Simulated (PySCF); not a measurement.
**BrGe2H6N: NMR shifts at several levels of theory**

How much do the NMR shifts of BrGe2H6N (`[GeH3][NH][GeH2][Br]`) depend on the level of theory, and what does each level cost?

Computed with PySCF 2.14.0, with density-fitted response routines of our own, on a single molecule in the gas phase. Atoms count from 0, in the outputs and in this text.

## 1. The starting structure

10 atoms, charge 0, multiplicity 1; geometry from: PBE0-D3(BJ)/def2-SVP.

Bonds of the start (Å): Ge0–N1 1.85, N1–Ge2 1.81, Ge2–Br3 2.33, Ge0–H4 1.54, Ge0–H5 1.54, Ge0–H6 1.54, N1–H7 1.02, Ge2–H8 1.53, Ge2–H9 1.53.

## 2. NMR shieldings: PBE0/6-31G*

Job settings and geometry (Å):

```
{"job": {"kind": "nmr", "xc": "PBE0", "basis": "6-31G*", "pop": true}, "charge": 0, "multiplicity": 1}
Ge    -1.233188     0.218708     0.598533
N      0.215999    -0.560925    -0.239027
Ge     1.790899     0.269322    -0.583073
Br     3.011727     0.641213     1.366409
H     -2.477552    -0.606481     0.226766
H     -1.323141     1.648650     0.041969
H     -1.078579     0.260540     2.132553
H      0.290616    -1.567506    -0.114845
H      1.499109     1.658656    -1.159849
H      2.664731    -0.630293    -1.465590
```

With the program's defaults for keys left out, this is: GIAO PBE0/6-31G* NMR shielding, non-relativistic, gas phase.

Launch:

```console
$ OMP_NUM_THREADS=1 python probes_run.py task.json out
```

One launch serves the whole session: the jobs run in the order shown.

The program printed:

```text
coarse grid: 42120 points
cycle   1  E = -6784.7312259532  dE = -2.094e+00  |g| = 6.468e-01  |ddm| = 3.009e+00
cycle   2  E = -6784.6635775368  dE =  6.765e-02  |g| = 8.800e-01  |ddm| = 1.185e+00
cycle   3  E = -6784.7924543706  dE = -1.289e-01  |g| = 1.268e-01  |ddm| = 7.495e-01
cycle   4  E = -6784.7961393213  dE = -3.685e-03  |g| = 2.908e-02  |ddm| = 1.438e-01
cycle   5  E = -6784.7962724481  dE = -1.331e-04  |g| = 5.819e-03  |ddm| = 2.567e-02
cycle   6  E = -6784.7962768843  dE = -4.436e-06  |g| = 2.277e-03  |ddm| = 6.750e-03
final grid: 82376 points
cycle   7  E = -6784.7961247547  dE =  3.291e-07  |g| = 2.813e-03  |ddm| = 4.440e-03
cycle   8  E = -6784.7961239366  dE =  8.181e-07  |g| = 3.605e-03  |ddm| = 5.462e-03
cycle   9  E = -6784.7961258865  dE = -1.950e-06  |g| = 3.675e-04  |ddm| = 3.161e-03
cycle  10  E = -6784.7961259151  dE = -2.852e-08  |g| = 4.236e-05  |ddm| = 3.250e-04
cycle  11  E = -6784.7961259154  dE = -3.092e-10  |g| = 5.389e-06  |ddm| = 3.277e-05
converged SCF energy = -6784.7961259154

GIAO shielding tensors (ppm)
atom      isotropic    diamagn.    paramagn.     s11        s22        s33       span
  0 Ge    1622.396    2759.329   -1136.934   1534.548   1565.927   1766.712    232.164
  1 N      239.885     312.808     -72.923    210.170    244.093    265.391     55.221
  2 Ge    1515.100    2758.367   -1243.267   1376.497   1547.005   1621.798    245.301
  3 Br    2625.076    3122.769    -497.693   2295.163   2662.501   2917.564    622.400
  4 H       26.930      28.467      -1.538     19.964     22.151     38.674     18.709
  5 H       27.025      29.588      -2.563     20.328     23.749     36.997     16.669
  6 H       26.762      28.711      -1.949     19.269     23.505     37.514     18.245
  7 H       32.128      29.450       2.678     22.219     30.263     43.900     21.682
  8 H       26.042      28.526      -2.483     19.069     21.797     37.261     18.192
  9 H       25.911      27.120      -1.209     18.073     21.536     38.123     20.050
```

Wall time 11 s (1 thread of Intel Xeon 6975P-C, shared host); peak memory 0.93 GiB.

Shifts follow as δ = σ(reference) − σ, with reference shieldings (ppm) from runs at the same level and on the same kind of geometry: ¹H TMS 31.96, ¹⁵N NH3 259.4, ⁷³Ge GeMe4 1541, ⁷⁹Br HBr 2580. The references are single molecules in the gas phase, so shifts against H2O, NH3, PH3, H3PO4 or CFCl3 are not on the usual liquid scales and can be off by tens of ppm. Atoms listed in one row are averaged.

```tsv
atoms	environment	σ (ppm)	δ (ppm)
H8, H9	hydrogen on a germanium bonded to Br, N	25.98	5.99
H4, H5, H6	hydrogen on a germanium bonded to N	26.91	5.06
H7	hydrogen on a nitrogen bonded to 2 Ge	32.13	-0.16
Ge2	germanium bonded to Br, N, 2 H	1515	26
Ge0	germanium bonded to N, 3 H	1622	-81
N1	nitrogen bonded to 2 Ge, H	239.9	19.5
Br3	bromine bonded to Ge	2625	-45
```

Charges from the same density, by scheme (e):

```tsv
atoms	Mulliken	IAO	Hirshfeld	ESP fit
Ge0	0.13	0.56	0.31	0.19
N1	-0.71	-0.83	-0.32	-0.57
Ge2	0.25	0.68	0.34	0.08
Br3	-0.24	-0.31	-0.20	-0.19
```

Mayer bond orders: Ge0–N1 0.99, N1–Ge2 1.11, Ge2–Br3 0.96.

## 3. Nuclear shieldings: PBE0/def2-SVP

Settings changed since step 2:

```diff
@@ -1,2 +1,2 @@
-{"job": {"kind": "nmr", "xc": "PBE0", "basis": "6-31G*", "pop": true}, "charge": 0, "multiplicity": 1}
+{"job": {"kind": "nmr", "xc": "PBE0", "basis": "def2-SVP", "pop": true}, "charge": 0, "multiplicity": 1}
 Ge    -1.233188     0.218708     0.598533
```

Method: GIAO PBE0/def2-SVP NMR shielding, non-relativistic, gas phase.

The program printed:

```text
coarse grid: 42120 points
cycle   1  E = -6784.7451975267  dE = -2.149e+00  |g| = 6.394e-01  |ddm| = 3.118e+00
cycle   2  E = -6784.6790240490  dE =  6.617e-02  |g| = 8.615e-01  |ddm| = 1.177e+00
cycle   3  E = -6784.8059377416  dE = -1.269e-01  |g| = 1.250e-01  |ddm| = 7.437e-01
cycle   4  E = -6784.8095024502  dE = -3.565e-03  |g| = 2.805e-02  |ddm| = 1.400e-01
cycle   5  E = -6784.8096311511  dE = -1.287e-04  |g| = 5.874e-03  |ddm| = 2.572e-02
cycle   6  E = -6784.8096361094  dE = -4.958e-06  |g| = 2.377e-03  |ddm| = 7.662e-03
final grid: 82376 points
cycle   7  E = -6784.8095313332  dE =  5.198e-07  |g| = 3.002e-03  |ddm| = 5.234e-03
cycle   8  E = -6784.8095301316  dE =  1.202e-06  |g| = 3.953e-03  |ddm| = 6.645e-03
cycle   9  E = -6784.8095328979  dE = -2.766e-06  |g| = 4.004e-04  |ddm| = 3.811e-03
cycle  10  E = -6784.8095329316  dE = -3.368e-08  |g| = 4.991e-05  |ddm| = 3.576e-04
cycle  11  E = -6784.8095329321  dE = -4.447e-10  |g| = 6.832e-06  |ddm| = 3.981e-05
converged SCF energy = -6784.8095329321

GIAO shielding tensors (ppm)
atom      isotropic    diamagn.    paramagn.     s11        s22        s33       span
  0 Ge    1599.922    2755.117   -1155.195   1499.522   1561.396   1738.847    239.325
  1 N      244.514     315.222     -70.708    216.665    248.409    268.467     51.801
  2 Ge    1474.437    2754.582   -1280.144   1331.138   1520.223   1571.952    240.814
  3 Br    2610.388    3123.367    -512.978   2290.682   2642.553   2897.930    607.249
  4 H       26.507      28.287      -1.780     19.717     21.715     38.090     18.373
  5 H       26.655      29.256      -2.600     20.173     23.344     36.450     16.277
  6 H       26.334      28.505      -2.171     19.014     23.053     36.934     17.920
  7 H       31.216      31.028       0.188     21.299     29.291     43.060     21.761
  8 H       25.677      28.391      -2.713     18.752     21.519     36.761     18.008
  9 H       25.479      27.108      -1.629     17.720     21.168     37.551     19.831
```

Wall time 12 s (1 thread of Intel Xeon 6975P-C, shared host); peak memory 0.97 GiB.

In short: δ Ge2 -16, Ge0 -142, N1 25.3, Br3 0, H8 5.76, H4 4.84 ppm (means over like atoms).

## 4. Shielding tensors: PBE0/def2-TZVP

Settings changed since step 3:

```diff
@@ -1,2 +1,2 @@
-{"job": {"kind": "nmr", "xc": "PBE0", "basis": "def2-SVP", "pop": true}, "charge": 0, "multiplicity": 1}
+{"job": {"kind": "nmr", "xc": "PBE0", "basis": "def2-TZVP", "pop": true}, "charge": 0, "multiplicity": 1}
 Ge    -1.233188     0.218708     0.598533
```

Level: GIAO PBE0/def2-TZVP NMR shielding, non-relativistic, gas phase.

The program printed:

```text
coarse grid: 42120 points
cycle   1  E = -6785.6136058922  dE = -2.084e+00  |g| = 1.011e+00  |ddm| = 2.491e+00
cycle   2  E = -6785.5145876897  dE =  9.902e-02  |g| = 1.293e+00  |ddm| = 1.043e+00
cycle   3  E = -6785.7053092456  dE = -1.907e-01  |g| = 1.852e-01  |ddm| = 6.839e-01
cycle   4  E = -6785.7122452144  dE = -6.936e-03  |g| = 4.476e-02  |ddm| = 1.369e-01
cycle   5  E = -6785.7125616470  dE = -3.164e-04  |g| = 1.041e-02  |ddm| = 2.957e-02
cycle   6  E = -6785.7125761112  dE = -1.446e-05  |g| = 3.336e-03  |ddm| = 8.841e-03
cycle   7  E = -6785.7125783763  dE = -2.265e-06  |g| = 4.228e-04  |ddm| = 2.706e-03
final grid: 82376 points
cycle   8  E = -6785.7125285002  dE = -6.224e-08  |g| = 4.779e-04  |ddm| = 2.059e-03
cycle   9  E = -6785.7125284931  dE =  7.154e-09  |g| = 5.739e-04  |ddm| = 4.946e-04
cycle  10  E = -6785.7125285205  dE = -2.739e-08  |g| = 2.916e-05  |ddm| = 2.517e-04
cycle  11  E = -6785.7125285207  dE = -1.855e-10  |g| = 1.094e-05  |ddm| = 2.724e-05
converged SCF energy = -6785.7125285207

GIAO shielding tensors (ppm)
atom      isotropic    diamagn.    paramagn.     s11        s22        s33       span
  0 Ge    1496.198    2758.759   -1262.561   1391.049   1432.102   1665.443    274.394
  1 N      238.619     313.423     -74.804    207.614    243.587    264.655     57.041
  2 Ge    1369.498    2757.355   -1387.857   1210.434   1406.064   1491.994    281.560
  3 Br    2582.095    3124.829    -542.734   2240.416   2612.006   2893.862    653.446
  4 H       26.517      28.104      -1.587     19.794     21.808     37.948     18.154
  5 H       26.700      28.937      -2.236     20.283     23.349     36.469     16.185
  6 H       26.269      28.391      -2.122     19.099     22.978     36.731     17.631
  7 H       31.514      30.306       1.208     22.197     29.740     42.604     20.407
  8 H       25.623      27.631      -2.008     18.724     21.611     36.535     17.812
  9 H       25.389      26.617      -1.228     17.678     21.261     37.229     19.551
```

It took 23 s on 1 thread of Intel Xeon 6975P-C, shared host; peak memory 1.1 GiB.

Key values: δ Ge2 4, Ge0 -123, N1 27.3, Br3 24, H8 5.97, H4 4.99 ppm (means over like atoms).

## 5. Shielding tensors: PBE0/cc-pVDZ

Settings changed since step 4:

```diff
@@ -1,2 +1,2 @@
-{"job": {"kind": "nmr", "xc": "PBE0", "basis": "def2-TZVP", "pop": true}, "charge": 0, "multiplicity": 1}
+{"job": {"kind": "nmr", "xc": "PBE0", "basis": "cc-pVDZ", "pop": true}, "charge": 0, "multiplicity": 1}
 Ge    -1.233188     0.218708     0.598533
```

With the program's defaults for keys left out, this is: GIAO PBE0/cc-pVDZ NMR shielding, non-relativistic, gas phase.

The program printed:

```text
coarse grid: 42120 points
cycle   1  E = -6785.5423016336  dE = -2.036e+00  |g| = 4.636e-01  |ddm| = 5.341e+00
cycle   2  E = -6785.4887021069  dE =  5.360e-02  |g| = 6.614e-01  |ddm| = 2.029e+00
cycle   3  E = -6785.5905155087  dE = -1.018e-01  |g| = 1.000e-01  |ddm| = 1.081e+00
cycle   4  E = -6785.5930745349  dE = -2.559e-03  |g| = 2.243e-02  |ddm| = 2.320e-01
cycle   5  E = -6785.5932193600  dE = -1.448e-04  |g| = 5.485e-03  |ddm| = 6.509e-02
cycle   6  E = -6785.5932284516  dE = -9.092e-06  |g| = 1.026e-03  |ddm| = 1.549e-02
final grid: 82376 points
cycle   7  E = -6785.5931133246  dE = -3.538e-08  |g| = 1.026e-03  |ddm| = 5.694e-03
cycle   8  E = -6785.5931132129  dE =  1.118e-07  |g| = 1.217e-03  |ddm| = 5.428e-03
cycle   9  E = -6785.5931136158  dE = -4.029e-07  |g| = 2.326e-04  |ddm| = 2.773e-03
cycle  10  E = -6785.5931136288  dE = -1.305e-08  |g| = 2.556e-05  |ddm| = 4.013e-04
cycle  11  E = -6785.5931136289  dE = -1.328e-10  |g| = 3.217e-06  |ddm| = 6.335e-05
converged SCF energy = -6785.5931136289

GIAO shielding tensors (ppm)
atom      isotropic    diamagn.    paramagn.     s11        s22        s33       span
  0 Ge    1662.338    2755.419   -1093.081   1576.427   1608.300   1802.288    225.861
  1 N      243.911     309.729     -65.818    215.057    247.991    268.684     53.627
  2 Ge    1545.201    2754.812   -1209.610   1407.051   1584.740   1643.814    236.763
  3 Br    2605.380    3122.172    -516.791   2285.098   2628.971   2902.070    616.972
  4 H       26.469      28.340      -1.871     19.595     21.642     38.170     18.574
  5 H       26.653      29.239      -2.586     20.089     23.318     36.552     16.464
  6 H       26.291      28.512      -2.221     18.903     22.959     37.010     18.108
  7 H       31.298      30.819       0.479     21.527     29.455     42.913     21.387
  8 H       25.661      28.315      -2.653     18.699     21.448     36.837     18.138
  9 H       25.436      27.135      -1.699     17.612     21.052     37.643     20.030
```

It took 12 s on 1 thread of Intel Xeon 6975P-C, shared host; peak memory 0.87 GiB.

Key values: δ Ge2 -2, Ge0 -119, N1 29.2, Br3 21, H8 5.74, H4 4.82 ppm (means over like atoms).

(Part 1 of 2 ends here.)
